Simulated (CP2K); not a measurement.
**BPH2Cl2 (SMILES PB(Cl)Cl): GFN1-xTB**

Aim: the energy change on altering one bond length of BPH2Cl2 at GFN1-xTB, from 2 runs. 

The calculation is run with CP2K 2026.2.

2 further runs of the same task are left out: 1 that didn't finish, 1 set aside as unsound or not needed.

**1. Starting point**

BPH2Cl2: 6 atoms, total charge 0, spin state singlet. SMILES: `PB(Cl)Cl`. The coordinates come from a GFN2-xTB relaxation.

Bond lengths: P1–B2 1.908 Å, B2–Cl3 1.718 Å, B2–Cl4 1.718 Å, P1–H5 1.380 Å, P1–H6 1.381 Å. Angles: P1–B2–Cl3 120.1°, P1–B2–Cl4 120.3°, Cl3–B2–Cl4 119.1°, B2–P1–H5 97.9°, B2–P1–H6 98.1°, H5–P1–H6 95.6°.

**2. The energy at GFN1-xTB**

The input, molecule.xyz:

```xyz
6

P     -0.837450     0.834710    -0.247560
B      0.161600    -0.754460     0.093690
Cl     0.212620    -1.417460     1.678090
Cl     0.842610    -1.646980    -1.206820
H      0.026840     1.411970    -1.155140
H     -0.406210     1.572230     0.837740
```

The input, qs.inp:

```
&GLOBAL
   PROJECT_NAME qs
   RUN_TYPE ENERGY
   PRINT_LEVEL MEDIUM
&END

&FORCE_EVAL
   METHOD QS
   &DFT
      CHARGE 0
      MULTIPLICITY 1
      &QS
         METHOD XTB
         EPS_DEFAULT 1.0E-10
         &XTB
            GFN_TYPE 1
            CHECK_ATOMIC_CHARGES F
         &END
      &END
      &POISSON
         PERIODIC NONE
         POISSON_SOLVER ANALYTIC
      &END
      ! SCF settings
      &SCF
         SCF_GUESS ATOMIC
         EPS_SCF 1.0E-06
         MAX_SCF 100
         ADDED_MOS 2
         &DIAGONALIZATION
            ALGORITHM STANDARD
         &END
         &MIXING
            METHOD DIRECT_P_MIXING
            ALPHA 0.4
         &END
      &END
      &PRINT
         &MOMENTS
            PERIODIC F
            REFERENCE COM
            MAX_MOMENT 1
         &END
         &MO ON
            ENERGIES T
            OCCUPATION_NUMBERS T
            NDIGITS 6
            &EACH
               QS_SCF 0
            &END
            ADD_LAST NUMERIC
         &END
         &HIRSHFELD OFF
         &END
      &END
   &END
   ! structure
   &SUBSYS
      ! box in angstrom
      &CELL
         ABC [angstrom] 13.7 15.2 14.9
         PERIODIC NONE
      &END
      &TOPOLOGY
         COORD_FILE_NAME molecule.xyz
         COORD_FILE_FORMAT XYZ
         &CENTER_COORDINATES
         &END
      &END
   &END
&END
```

Command:

```console
$ OMP_NUM_THREADS=1 cp2k.psmp -i qs.inp > qs.out 2>&1
```

Output:

```text
CP2K| version string:                                       CP2K version 2026.2
[...]
 GLOBAL| Method name                                                        CP2K
[...]
 GLOBAL| Run type                                                         ENERGY
[...]
                             - Atoms:                                          6
[...]
                             - Spherical basis functions:                     35
[...]
 Number of electrons:                                                         24
[...]
     1 P_Mix/Diag. 0.40E+00    0.0     0.42528274       -13.6574635722 -1.37E+01
[...]
    11 DIIS/Diag.  0.30E-06    0.0     0.00000018       -13.6823456684 -3.12E-10
  *** SCF run converged in    11 steps ***
[...]
 TB_DIPOLE| Moment [Debye]         -0.29663503       1.36253197      -0.17717801
 TB_DIPOLE| Derivative [a.u.]       0.00000000       0.00000000       0.00000000
[...]
 ENERGY| Total FORCE_EVAL ( QS ) energy [hartree]            -13.682345668448109
[...]
```

Wall time 1.2 s (1 thread of Intel Xeon Platinum 8259CL at 2.50GHz (Skylake/Cascade Lake), shared host); peak memory 0.2 GiB.

**3. The distorted shape at the same level**

The input, molecule.xyz:

```xyz
6

P     -1.010311     0.719256    -0.066040
B     -0.011261    -0.869914     0.275210
Cl     0.039759    -1.532914     1.859610
Cl     0.669749    -1.762434    -1.025300
H      0.026840     1.411970    -1.155140
H     -0.579071     1.456776     1.019260
```

The input, qs.inp:

```
&GLOBAL
 PROJECT qs
 RUN_TYPE ENERGY
 PRINT_LEVEL MEDIUM
&END

&FORCE_EVAL
 METHOD QS
 &DFT
  CHARGE 0
  MULTIPLICITY 1
  # Quickstep
  &QS
   METHOD XTB
   EPS_DEFAULT 1.0E-10
   &XTB
    GFN_TYPE 1
    CHECK_ATOMIC_CHARGES F
   &END
  &END
  &POISSON
   PERIODIC NONE
   POISSON_SOLVER ANALYTIC
  &END
  &SCF
   SCF_GUESS ATOMIC
   EPS_SCF 1.0E-06
   MAX_SCF 100
   ADDED_MOS 2
   &DIAGONALIZATION
    ALGORITHM STANDARD
   &END
   &MIXING
    METHOD DIRECT_P_MIXING
    ALPHA 0.4
   &END
  &END
  # extra output
  &PRINT
   &MOMENTS
    PERIODIC F
    REFERENCE COM
    MAX_MOMENT 1
   &END
   &MO ON
    ENERGIES T
    OCCUPATION_NUMBERS T
    NDIGITS 6
    &EACH
     QS_SCF 0
    &END
    ADD_LAST NUMERIC
   &END
   &HIRSHFELD OFF
   &END
  &END
 &END
 # atoms, cell and kinds
 &SUBSYS
  &CELL
   ABC [angstrom] 13.7 15.2 15
   PERIODIC NONE
  &END
  &TOPOLOGY
   COORD_FILE_NAME molecule.xyz
   COORD_FILE_FORMAT XYZ
   &CENTER_COORDINATES
   &END
  &END
 &END
&END
```

Command:

```console
$ OMP_NUM_THREADS=1 cp2k.psmp qs.inp > qs.out
```

Output:

```text
CP2K| version string:                                       CP2K version 2026.2
[...]
 GLOBAL| Method name                                                        CP2K
[...]
 GLOBAL| Run type                                                         ENERGY
[...]
                             - Atoms:                                          6
[...]
                             - Spherical basis functions:                     35
[...]
 Number of electrons:                                                         24
[...]
     1 P_Mix/Diag. 0.40E+00    0.0     0.41466593       -13.6395823001 -1.36E+01
[...]
    12 DIIS/Diag.  0.12E-06    0.0     0.00000018       -13.6654336891 -3.68E-12
  *** SCF run converged in    12 steps ***
[...]
 TB_DIPOLE| Moment [Debye]         -0.42443735       1.10177372       0.08227844
 TB_DIPOLE| Derivative [a.u.]       0.00000000       0.00000000       0.00000000
[...]
 ENERGY| Total FORCE_EVAL ( QS ) energy [hartree]            -13.665433689126838
[...]
```

It took 1.5 s on 1 thread of Intel Xeon Platinum 8259CL at 2.50GHz (Skylake/Cascade Lake), shared host; peak memory 0.2 GiB.

**4. Outcome**

Level: GFN1-xTB.

```
                                                         quantity         value
                                        first shape: total energy  -13.68235 Eh
           first shape: dipole moment (from atomic charges alone)        1.41 D
                                         first shape: HOMO energy     -11.36 eV
                                         first shape: LUMO energy      -7.41 eV
                                       first shape: HOMO–LUMO gap       3.95 eV
                                   first shape: dispersion energy  -6.77 kJ/mol
                                    distorted shape: total energy  -13.66543 Eh
       distorted shape: dipole moment (from atomic charges alone)        1.18 D
                                     distorted shape: HOMO energy     -11.43 eV
                                     distorted shape: LUMO energy      -7.56 eV
                                   distorted shape: HOMO–LUMO gap       3.87 eV
                               distorted shape: dispersion energy  -6.74 kJ/mol
energy change with the P1–H5 bond stretched from 1.380 to 1.656 Å      0.460 eV
```

**Reading.** With the P1–H5 bond stretched from 1.380 to 1.656 Å the energy rises by 0.46 eV (10.6 kcal/mol). The first shape isn't relaxed at this level, so the change isn't measured from a minimum. The dipole (first shape) comes from point charges on the atoms alone, without atomic dipoles, so it is partial. The dipole (distorted shape) comes from point charges on the atoms alone, without atomic dipoles, so it is partial.
